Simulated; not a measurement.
**CuSn: random occupations of a lattice**

The task, for CuSn: place the elements on a lattice in several ways and compare the relaxed cells.

All numbers below are computed with an electronic-structure code (DFT PBE, scalar-relativistic, plane waves, PAW).

1 further run of the same task is left out (it didn't finish). Runs told in other sessions of the task aren't counted.

## (1) The structure to begin with

The cell holds 16 atoms (Cu8Sn8): a = 6.840 Å, b = 6.840 Å, c = 6.840 Å, α = 90.00°, β = 90.00°, γ = 90.00°.

The sites of an ideal bcc lattice, at a guessed lattice constant, take 8 Cu, 8 Sn (sublattices apart by semicolons), with a shake of 0.02 Å. Warren-Cowley parameters of the first shell (negative: unlike neighbours preferred): Cu-Sn +0.00. In a cell this small the draw can fall short of the order aimed at.

Coordinates:

```
CELL_PARAMETERS angstrom
6.83990 0.00000 0.00000
0.00000 6.83990 0.00000
0.00000 0.00000 6.83990
ATOMIC_POSITIONS crystal
Cu 0.50008 0.00085 0.00192
Cu 0.50365 0.50213 0.00106
Cu 0.50510 0.99955 0.50310
Cu 0.00412 0.49629 0.50054
Cu 0.24742 0.25241 0.75572
Cu 0.75026 0.75054 0.24659
Cu 0.75236 0.25468 0.75229
Cu 0.75306 0.75026 0.74770
Sn 0.99671 0.00098 0.99780
Sn 0.99590 0.49734 0.00037
Sn 0.00007 0.99884 0.49468
Sn 0.25152 0.24347 0.24975
Sn 0.74862 0.24945 0.24777
Sn 0.24562 0.74782 0.25169
Sn 0.50239 0.49530 0.49625
Sn 0.25073 0.75446 0.74963
```

## (2) Relaxing on a coarse mesh

A cheap relaxation: coarse mesh, no symmetry, loose thresholds.

Input file input.yaml:

```yaml
crystal:
  lattice:
    - [6.8399038, 0.0, 0.0]
    - [0.0, 6.8399038, 0.0]
    - [0.0, 0.0, 6.8399038]
  atoms:
    - { symbol: Cu, position: [0.5000788433, 0.000847167, 0.001923296] }
    - { symbol: Cu, position: [0.503652574, 0.502127582, 0.001062588] }
    - { symbol: Cu, position: [0.5050987348, 0.99954765, 0.5031016391] }
    - { symbol: Cu, position: [0.0041183891, 0.4962859289, 0.5005402335] }
    - { symbol: Cu, position: [0.2474216233, 0.2524107486, 0.7557188732] }
    - { symbol: Cu, position: [0.7502553473, 0.7505393815, 0.2465883598] }
    - { symbol: Cu, position: [0.7523572276, 0.2546765386, 0.7522920797] }
    - { symbol: Cu, position: [0.7530633233, 0.7502648644, 0.7476973238] }
    - { symbol: Sn, position: [0.9967095145, 0.000980961, 0.9978009103] }
    - { symbol: Sn, position: [0.9958970509, 0.4973412673, 0.0003677563] }
    - { symbol: Sn, position: [6.76667e-05, 0.998837396, 0.4946780394] }
    - { symbol: Sn, position: [0.2515243423, 0.2434749254, 0.2497472334] }
    - { symbol: Sn, position: [0.7486193457, 0.24945368, 0.2477676184] }
    - { symbol: Sn, position: [0.245624551, 0.7478231599, 0.2516934954] }
    - { symbol: Sn, position: [0.5023907759, 0.4952989045, 0.496251843] }
    - { symbol: Sn, position: [0.2507325938, 0.7544588912, 0.7496284139] }
  symmetry: { detect: false }
basis:
  ecutwfc: 420
kpoints:
  mp_grid: { grid: [2, 2, 2], shift: [0.5, 0.5, 0.5] }
hamiltonian:
  xc: pbe
scf:
  occupations: { method: gaussian, width: 0.1 }
  lower_state_search: "off"
output:
  forces: true
  stress: true
  eigenvalues: true
relax:
  adjacent_minimum: "off"
  f_tol: 0.04
  max_steps: 50
  cell: { stress_tol: 0.3 }
```

Launch:

```bash
$ dft run input.yaml --threads 4 --pin off --max-ram 9216MiB --backend cpu --events-out ev --progress --plain --runs-dir out
```

Log, cut to the lines that bear on the results:

```text
Warning: RAYON_NUM_THREADS=4 ignored (pool sized by the plan → 4); use --threads N
[...]
Pseudopotentials: kind: paw
Pseudopotential: Cu, paw, valence charge 19, recommended cutoff 420 eV (normal), Cu.paw
Pseudopotential: Sn, paw, valence charge 14, recommended cutoff 420 eV (normal), Sn.paw
Functional definition: PBE
[...]
Crystal: 16 atoms, lattice volume = 320.000 Å³
Basis set: ecut = 420 eV, 6235 PW (Γ), exchange–correlation on 96×96×96 points (8 copies of the dense FFT grid, shifted against one another)
Bands: 159, of which v1, the nominal top of the filled ones, is band 132 counted from 1 (131 counted from 0)
Symmetry: 1 space group operations
k-points: 4 of 8 (time reversal used)
[...]
relax step  22: F+E_penalty+E_count = -101194.73549077 eV  Δ(F+E_penalty+E_count) = -3.857e-3 eV  max|allowed force component| = 2.327e-2 eV/Å  Δτ_max = 0.0301 Å  P = +0.007 GPa  Ω = 312.708 Å³  energy of the carried Pulay correction = +2.843e-3 eV  (6 SCF iters, dr2 threshold 2.42e-7 eV, accepted)
relax step  23: F+E_penalty+E_count = -101194.73573987 eV  Δ(F+E_penalty+E_count) = -2.491e-4 eV  max|allowed force component| = 3.049e-2 eV/Å  Δτ_max = 0.0443 Å  P = +0.033 GPa  Ω = 312.605 Å³  energy of the carried Pulay correction = +2.883e-3 eV  (8 SCF iters, accepted)
[...]
SCF iter   4: F=—  HF=-101194.732947 eV  |F-HF|=—  |Δ(HF+E_count)|=   7.44e-6  Δρ=1.09e-6  dr2=1.02e-9  ethr=2.57e-11  ⟨swp⟩=2.0  Hψ=1164  notcnv=0
```

## (3) More of the same log: elements placed on the bcc lattice at random

Output, continued:

```text
iter 5 did not close the SCF: its close was put off for the readings that it lacked (scf_convergence_deferred on its scf_iter line)
SCF iter   5: F=-101194.732947 eV  HF=-101194.732947 eV  |F-HF|=2.74e-9  |Δ(HF+E_count)|=   4.61e-9  Δρ=8.45e-7  dr2=7.73e-10  ethr=1.00e-12  ⟨swp⟩=2.0  Hψ=1164  notcnv=0
SCF iter   6: F=-101194.732947 eV  HF=-101194.732947 eV  |F-HF|=6.98e-10  |Δ(HF+E_count)|=   2.90e-9  Δρ=6.44e-7  dr2=6.95e-10  ethr=1.00e-12  ⟨swp⟩=3.8  Hψ=1911  notcnv=0
SCF 24 converged in 6 iterations: F = -101194.732947 eV  dr2 = 6.95e-10
relax step  24: F+E_penalty+E_count = -101194.73294738 eV  Δ(F+E_penalty+E_count) = +2.792e-3 eV  max|allowed force component| = 3.045e-2 eV/Å  Δτ_max = 0.0000 Å  P = +0.041 GPa  Ω = 312.605 Å³  stress off target by 7.64e-2 GPa  SCF on the basis re-selected at this cell (its energy is not comparable with the rows above)  (6 SCF iters)
basis re-selected at this cell: Δ(F+E_penalty+E_count) = +2.792e-3 eV, ΔP = +0.008 GPa vs the last step (what re-selecting the basis moved, of the pressure what is left beyond the Pulay correction that the steps carried, after the strain that the cell walked since its last selection, with what the two solves' SCF thresholds leave and, on support functions, any second-order correction that the steps lacked; it is no measure of the basis error at this ecutwfc). This SCF's stress stands 7.64e-2 GPa from its target on what of the cell is left free (relax.cell.stress_tol is 3.00e-1 GPa) and its largest allowed force component is 3.04e-2 eV/Å (relax.f_tol is 4.00e-2 eV/Å): within both
SCF converged after 6 iterations
Free energy (F): -101194.732947 eV
Harris-Foulkes:  -101194.732947 eV  (|F-HF|=6.98e-10)
Internal energy: -101194.732947 eV  (E = F + TS)
E sigma→0 (E₀):  -101194.732947 eV
Fermi energy:    12.769631 eV
--- Per-component energies (eV) ---
  E_band       = -3990.939564
  E_kinetic    = 3892.271216
  E_local      = -49904.313280  (includes V_loc(G=0)·N_el)
  E_nonlocal   = 2884.908161
  E_hartree    = 23664.255528
  E_xc         = -3772.095435
  E_vxc        = -1686.789933  (∫ρ·V_xc dr)
  E_paw        = -46420.113785  (= ΣΔE_a)
  E_vpaw       = -6505.527018  (= ΣTr[D̂ρ^β])
  E_aug_tail   = 0.002243  (compensation charges beyond the density's cutoff)
  E_ewald      = -31539.647597
  E_smearing   = -0.000000  (= −TS)
  E_closure    = 0.000000  (closes the sum)
  Σ components = -101194.732947   (vs F -101194.732947, Δ=0.00e0)
--- Forces (eV/Å), atoms counted from 1 ---
  atom   1  Cu     0.00689047    -0.00317002    -0.00659421
  atom   2  Cu     0.00238091     0.00011756    -0.01573125
  atom   3  Cu     0.00780400     0.00092938     0.00489506
  atom   4  Cu     0.00747805    -0.00863233     0.00363302
  atom   5  Cu     0.01046631     0.00275363     0.00404241
  atom   6  Cu    -0.00489200     0.01571217     0.00456204
  atom   7  Cu     0.00330497     0.01387297     0.00102252
  atom   8  Cu    -0.02386681     0.01577309     0.00156201
  atom   9  Sn    -0.01345505    -0.01303812    -0.00429691
  atom  10  Sn    -0.00088738    -0.01246147    -0.00367355
  atom  11  Sn    -0.03044915     0.00119191    -0.00667458
  atom  12  Sn     0.00981325     0.00183652     0.01530793
  atom  13  Sn    -0.00099261    -0.02166027    -0.00528428
  atom  14  Sn     0.00363845     0.00190081    -0.01237204
  atom  15  Sn     0.00560579    -0.00364543     0.00660000
  atom  16  Sn     0.01716084     0.00852000     0.01300120
  max |Σ_I F_I| component: 6.16e-7 eV/Å
--- Stress (GPa, compression-positive) ---
        0.016135      -0.018804      -0.003086
       -0.018804       0.070249       0.002208
       -0.003086       0.002208       0.036617
  P = ⅓ Tr σ = 0.0410 GPa (0.410 kbar)
--- Band table (eV) ---
  k-point 0: bands = ["-100.3473", "-100.2430", "-100.2191", "-100.2176", "-100.1841", "-100.1469", "-100.0627", "-99.8549", "-57.7594", "-57.7480", "-57.6833", "-57.6730", "-57.6637", "-57.6488", "-57.6306", "-57.6160", "-57.6082", "-57.5783", "-57.5738", "-57.5681", "-57.5535", "-57.5435", "-57.5425", "-57.5354", "-57.5132", "-57.4671", "-57.4598", "-57.4465", "-57.4151", "-57.2725", "-57.2494", "-57.1915", "-9.0325", "-9.0025", "-8.9800", "-8.9766", "-8.9652", "-8.9593", "-8.9569", "-8.9425", "-8.9373", "-8.9268", "-8.9120", "-8.8994", "-8.8859", "-8.8801", "-8.8738", "-8.8672", "-8.8640", "-8.8582", "-8.8478", "-8.8288", "-8.8239", "-8.8114", "-8.8072", "-8.8001", "-8.7900", "-8.7848", "-8.7629", "-8.7519", "-8.7477", "-8.7459", "-8.7414", "-8.7341", "-8.7275", "-8.7220", "-8.7150", "-8.6862", "-8.6763", "-8.6734", "-8.6596", "-8.6435", "2.3237", "3.5641", "3.8325", "4.1702", "5.1244", "5.4025", "5.6700", "6.2450", "7.3362", "7.5324", "7.8699", "8.2053", "8.4054", "8.4916", "8.5980", "8.6653", "8.7540", "8.8202", "8.9044", "8.9643", "8.9880", "9.0433", "9.1113", "9.1491", "9.1836", "9.2258", "9.2836", "9.3547", "9.4146", "9.4622", "9.5129", "9.5371", "9.6340", "9.6671", "9.7147", "9.7445", "9.7784", "9.7892", "9.8358", "9.8825", "9.9160", "9.9637", "10.0028", "10.0572", "10.1130", "10.1530", "10.1804", "10.2689", "10.3211", "10.3482", "10.4098", "10.5520", "10.7395", "10.7833", "11.0395", "11.2846", "11.4812", "11.7926", "12.0911", "12.3563", "13.4217", "13.5830", "13.7010", "13.9013", "14.1824", "14.3889", "14.5454", "14.8791", "15.0688", "15.4260", "15.7318", "15.9077", "16.1905", "16.6058", "16.8020", "17.2415", "17.5299", "17.8341", "18.1185", "18.4744", "18.6783", "19.1571", "19.3046", "19.4305", "19.5281", "19.8960", "20.1439"]
  k-point 1: bands = ["-100.3473", "-100.2430", "-100.2191", "-100.2176", "-100.1841", "-100.1469", "-100.0627", "-99.8549", "-57.7594", "-57.7480", "-57.6832", "-57.6730", "-57.6638", "-57.6488", "-57.6306", "-57.6160", "-57.6082", "-57.5782", "-57.5738", "-57.5685", "-57.5533", "-57.5435", "-57.5425", "-57.5354", "-57.5131", "-57.4671", "-57.4599", "-57.4465", "-57.4151", "-57.2725", "-57.2494", "-57.1915", "-9.0316", "-9.0032", "-8.9823", "-8.9767", "-8.9651", "-8.9606", "-8.9522", "-8.9425", "-8.9374", "-8.9276", "-8.9120", "-8.8962", "-8.8932", "-8.8785", "-8.8738", "-8.8673", "-8.8621", "-8.8584", "-8.8484", "-8.8306", "-8.8237", "-8.8116", "-8.8072", "-8.7975", "-8.7900", "-8.7854", "-8.7611", "-8.7525", "-8.7492", "-8.7438", "-8.7410", "-8.7332", "-8.7280", "-8.7226", "-8.7151", "-8.6862", "-8.6767", "-8.6731", "-8.6604", "-8.6438", "2.3318", "3.4956", "3.9286", "4.1950", "5.0010", "5.3942", "5.7530", "6.0332", "7.5130", "7.7324", "7.9014", "8.2437", "8.3622", "8.4462", "8.5817", "8.7427", "8.7855", "8.8313", "8.8658", "8.9475", "9.0164", "9.0533", "9.1040", "9.1570", "9.1837", "9.2924", "9.3337", "9.3682", "9.4231", "9.4511", "9.5066", "9.5502", "9.5992", "9.6373", "9.6933", "9.7124", "9.7674", "9.7735", "9.8224", "9.8694", "9.9066", "9.9354", "9.9930", "10.0379", "10.0745", "10.1270", "10.1736", "10.2286", "10.3148", "10.3833", "10.4621", "10.6369", "10.7353", "10.8565", "10.9585", "11.1828", "11.2077", "11.7399", "11.9412", "12.2342", "13.4303", "13.5757", "13.7551", "13.9024", "14.2733", "14.4547", "14.7086", "15.0042", "15.1897", "15.6566", "15.8324", "15.9599", "16.0686", "16.5192", "16.9159", "17.1983", "17.8102", "17.9279", "18.2208", "18.3781", "18.7285", "18.9998", "19.2078", "19.3902", "19.5867", "19.7492", "19.8951"]
  k-point 2: bands = ["-100.3473", "-100.2430", "-100.2191", "-100.2176", "-100.1841", "-100.1469", "-100.0627", "-99.8549", "-57.7594", "-57.7480", "-57.6832", "-57.6730", "-57.6638", "-57.6488", "-57.6306", "-57.6160", "-57.6082", "-57.5782", "-57.5738", "-57.5685", "-57.5533", "-57.5434", "-57.5426", "-57.5354", "-57.5131", "-57.4671", "-57.4599", "-57.4465", "-57.4151", "-57.2725", "-57.2494", "-57.1915", "-9.0324", "-9.0029", "-8.9819", "-8.9773", "-8.9637", "-8.9573", "-8.9542", "-8.9431", "-8.9373", "-8.9294", "-8.9139", "-8.8996", "-8.8895", "-8.8783", "-8.8724", "-8.8656", "-8.8606", "-8.8588", "-8.8477", "-8.8309", "-8.8238", "-8.8140", "-8.8039", "-8.7999", "-8.7909", "-8.7854", "-8.7610", "-8.7525", "-8.7474", "-8.7461", "-8.7421", "-8.7331", "-8.7279", "-8.7221", "-8.7158", "-8.6863", "-8.6761", "-8.6735", "-8.6599", "-8.6435", "2.3335", "3.5804", "3.7921", "4.1398", "5.1675", "5.3462", "5.8517", "6.0928", "7.2650", "7.7059", "7.9191", "8.1138", "8.3276", "8.4958", "8.6062", "8.7073", "8.7566", "8.8414", "8.9028", "8.9819", "9.0199", "9.0724", "9.1548", "9.1887", "9.2326", "9.2706", "9.3250", "9.3713", "9.4092", "9.4260", "9.4942", "9.5606", "9.5915", "9.6155", "9.6746", "9.6957", "9.7491", "9.7728", "9.8466", "9.8823", "9.9234", "9.9636", "10.0053", "10.0680", "10.1000", "10.1203", "10.1642", "10.2035", "10.2919", "10.3857", "10.4722", "10.5361", "10.7359", "10.8331", "10.9818", "11.1282", "11.3142", "11.8694", "12.2411", "12.3104", "13.3083", "13.5469", "13.7200", "13.9377", "14.2407", "14.3320", "14.7432", "14.9079", "15.1442", "15.3741", "15.6515", "16.0385", "16.2812", "16.5064", "16.9526", "17.2306", "17.5667", "17.9372", "18.2583", "18.4212", "18.8220", "18.9934", "19.2890", "19.3788", "19.5138", "19.9222", "20.1820"]
  k-point 3: bands = ["-100.3473", "-100.2430", "-100.2191", "-100.2176", "-100.1841", "-100.1469", "-100.0627", "-99.8549", "-57.7594", "-57.7480", "-57.6833", "-57.6730", "-57.6637", "-57.6488", "-57.6306", "-57.6160", "-57.6082", "-57.5783", "-57.5738", "-57.5681", "-57.5535", "-57.5436", "-57.5424", "-57.5354", "-57.5132", "-57.4671", "-57.4598", "-57.4465", "-57.4151", "-57.2725", "-57.2494", "-57.1915", "-9.0321", "-9.0030", "-8.9825", "-8.9745", "-8.9656", "-8.9579", "-8.9499", "-8.9435", "-8.9390", "-8.9298", "-8.9129", "-8.8999", "-8.8875", "-8.8803", "-8.8763", "-8.8677", "-8.8618", "-8.8590", "-8.8499", "-8.8271", "-8.8228", "-8.8131", "-8.8052", "-8.7961", "-8.7914", "-8.7878", "-8.7621", "-8.7520", "-8.7466", "-8.7450", "-8.7421", "-8.7318", "-8.7290", "-8.7222", "-8.7151", "-8.6855", "-8.6768", "-8.6732", "-8.6601", "-8.6437", "2.3024", "3.5039", "4.0602", "4.2315", "4.9483", "5.4207", "5.4676", "6.1622", "7.4040", "7.6562", "7.9384", "8.1700", "8.4436", "8.5100", "8.6479", "8.6997", "8.7763", "8.8300", "8.9153", "8.9501", "9.0028", "9.0715", "9.1220", "9.1348", "9.2016", "9.2434", "9.3064", "9.3552", "9.4172", "9.4544", "9.4949", "9.5696", "9.6091", "9.6354", "9.6959", "9.7420", "9.7885", "9.8088", "9.8289", "9.8939", "9.9444", "9.9815", "10.0183", "10.0527", "10.0774", "10.1304", "10.1758", "10.2109", "10.2492", "10.3220", "10.3915", "10.5668", "10.6502", "10.9133", "11.0250", "11.2201", "11.4103", "11.9728", "12.2265", "12.3363", "13.1809", "13.3171", "13.6114", "13.7820", "14.1022", "14.4224", "14.5752", "14.9396", "15.3587", "15.5813", "15.9101", "16.0871", "16.3329", "16.5976", "16.7091", "17.0890", "17.3106", "17.5520", "18.1199", "18.4374", "18.5583", "18.7968", "19.0976", "19.4932", "19.8116", "20.2076", "20.4664"]
--- Relaxed structure (23 steps of the walk, 23 accepted, 1 SCFs on fresh bases) ---
  F+E_penalty+E_count = -101194.73294738 eV   max|allowed force component| = 3.045e-2 eV/Å   (the final SCF, on the basis selected at the relaxed cell)
  cell:  # Å, volume = 312.6054 Å³
    - [6.745396851249832, -0.03264852261091612, -0.02830811958133378]
    - [-0.03264852261091612, 6.800004959912195, 0.09729287533510726]
    - [-0.02830811958133378, 0.09729287533510726, 6.816882160636411]
  atoms:
    - { symbol: Cu, position: [0.44997385967580983, 0.1363813152384378, -0.09274367604689362] }
    - { symbol: Cu, position: [0.5036474917662884, 0.5149244636477227, 0.008502930011723019] }
    - { symbol: Cu, position: [0.5513220669201752, 1.0407770473563407, 0.5485427872679866] }
    - { symbol: Cu, position: [-0.1225201783604899, 0.4151960833520462, 0.5004129120195463] }
    - { symbol: Cu, position: [0.17255674974145468, 0.18346961530417472, 0.6314470595708277] }
    - { symbol: Cu, position: [0.8379095691482836, 0.6411230712797921, 0.20375840392072136] }
    - { symbol: Cu, position: [0.8245713898278408, 0.1585818117061994, 0.7746153780586138] }
    - { symbol: Cu, position: [0.6954057138939705, 0.8316903971647571, 0.894908235370265] }
    - { symbol: Sn, position: [1.0647782341842256, 0.012190994066955473, 1.0721827347285122] }
    - { symbol: Sn, position: [0.9605512644462252, 0.5176827623924356, -0.14023037016716805] }
    - { symbol: Sn, position: [-0.09251890791327513, 0.8596578615123109, 0.5223469425218334] }
    - { symbol: Sn, position: [0.19537263778318842, 0.41070382856065757, 0.2680983089757183] }
    - { symbol: Sn, position: [0.6926559926356123, 0.2321099227470258, 0.20454609348529146] }
    - { symbol: Sn, position: [0.4633812705633961, 0.8230097436925856, 0.23777298754146783] }
    - { symbol: Sn, position: [0.5014064202913576, 0.417363146958912, 0.6287879359609833] }
    - { symbol: Sn, position: [0.3091183288959362, 0.7995069813196454, 0.7339110399805711] }
```

Run time: 2.4 min. Hardware: 4 threads of Intel Xeon Platinum 8488C (Sapphire Rapids), shared host; peak memory 1.3 GiB.

The steps of the relaxation:

```csv
step,energy from step 1 (eV/cell),largest force component (eV/Å),pressure (GPa),volume (Å³)
1,0.0000,1.8135,0.74,320.00
2,-2.0994,1.1656,-1.62,322.29
3,-2.9923,0.4433,0.93,310.32
4,-3.4819,0.6271,1.43,311.11
5,-3.9341,0.5432,0.96,312.82
6,-4.3584,0.3425,0.02,315.31
7,-4.6845,0.2736,-0.24,315.02
8,-4.9384,0.2597,0.00,313.48
9,-5.1966,0.3670,0.23,312.91
10,-5.4424,0.2318,0.14,313.98
11,-5.6685,0.1799,0.09,315.35
12,-5.8824,0.1901,0.00,316.71
13,-6.1128,0.1924,-0.11,317.54
14,-6.3412,0.4044,-0.06,317.19
15,-6.4903,0.4212,-0.10,316.17
16,-6.6096,0.3725,-0.11,315.16
17,-6.7137,0.1645,0.01,313.75
18,-6.7827,0.0627,0.07,312.38
19,-6.7931,0.0974,-0.06,312.81
20,-6.7934,0.2268,0.15,312.59
21,-6.8109,0.0622,-0.10,313.14
22,-6.8147,0.0233,0.01,312.71
23,-6.8150,0.0305,0.03,312.61
24,-6.8122,0.0304,0.04,312.61
```

Step 1 is the start. Step 24 repeats the geometry before on a plane-wave basis chosen anew for that cell, so the energy can jump there without any move; the table keeps such jumps.

| input's cell | before | after | change |
| --- | --- | --- | --- |
| a (Å) | 6.840 | 6.746 | -1.4 % |
| b (Å) | 6.840 | 6.801 | -0.6 % |
| c (Å) | 6.840 | 6.818 | -0.3 % |
| α (°) | 90.00 | 88.36 | -1.64° |
| β (°) | 90.00 | 90.48 | +0.48° |
| γ (°) | 90.00 | 90.56 | +0.56° |
| volume (Å³/atom) | 20.00 | 19.54 | -2.3 % |

The atom that moved most is Sn14, by 1.55 Å, apart from the change of the cell.

[end of part 1 of 3]
